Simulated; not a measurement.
## CH7AlOSSi, SMILES C[O][AlH][S][SiH3]: vertical energies of changing the electron count, step by step

With the DFT code, driven from Python.

Notebook, run cell by cell (the value of a cell's last expression is shown):

**Cell 1**
```python
import dft
```

**Cell 2**
```python
BASIS_SET = "def2-TZVP"
FUNCTIONAL = "r2scan0"
```

**Cell 3**
```python
def single_point(molecule, charge=0, unpaired=0):
    calc = (
        molecule.calculation()
        .basis(gaussian=BASIS_SET)
        .functional(FUNCTIONAL)
    )
    if charge:
        calc = calc.charge(charge)
    if unpaired:
        calc = calc.spin("collinear", total=unpaired)
    return calc.run().report["free_energy_ev"]
```

**Cell 4**
```python
system = (
    dft.Crystal.molecule()
    .atom("C", (-1.6975, 0.6728, 0.9337))
    .atom("O", (-0.674, 1.4953, 1.3726))
    .atom("Al", (0.7091, 1.3689, 0.1643))
    .atom("S", (2.3938, -0.228, 0.4462))
    .atom("Si", (1.313, -1.6064, -0.8885))
    .atom("H", (-2.5878, 0.848, 1.6339))
    .atom("H", (-1.4494, -0.3588, 0.9007))
    .atom("H", (-2.0671, 1.0763, -0.0814))
    .atom("H", (0.8689, 2.4251, -0.9839))
    .atom("H", (1.1173, -0.9668, -2.1615))
    .atom("H", (2.1211, -2.8078, -1.0158))
    .atom("H", (0.0296, -1.9738, -0.2864))
)
```

**Cell 5**
```python
# total-energy differences at one geometry
parent = single_point(system, 0, 0)
cation = single_point(system, 1, 1)
print(f"E(N)   = {parent:.5f} eV")
print(f"E(N-1) = {cation:.5f} eV  (1 unpaired)")
print(f"vertical ionisation energy {cation - parent:.3f} eV")
```
Output:
```text
E(N)   = -28507.25167 eV
E(N-1) = -28497.98051 eV  (1 unpaired)
vertical ionisation energy 9.271 eV
```

At this unrelaxed geometry removing an electron costs 9.27 eV.

Caveats:
- Total energies depend on the basis set; only differences at equal settings carry meaning.
- The geometry is a force-field or estimated start, not a minimum of this method, and the basis set is short of its limit. All parts are taken at fixed geometry, without zero-point energy. At an unrelaxed start these energies can be a whole eV from those at the minimum, and a small affinity can change sign.
- Finished in 98 s on 1 thread of Arm Neoverse V1, with other jobs on the host, peak memory 0.89 GiB.
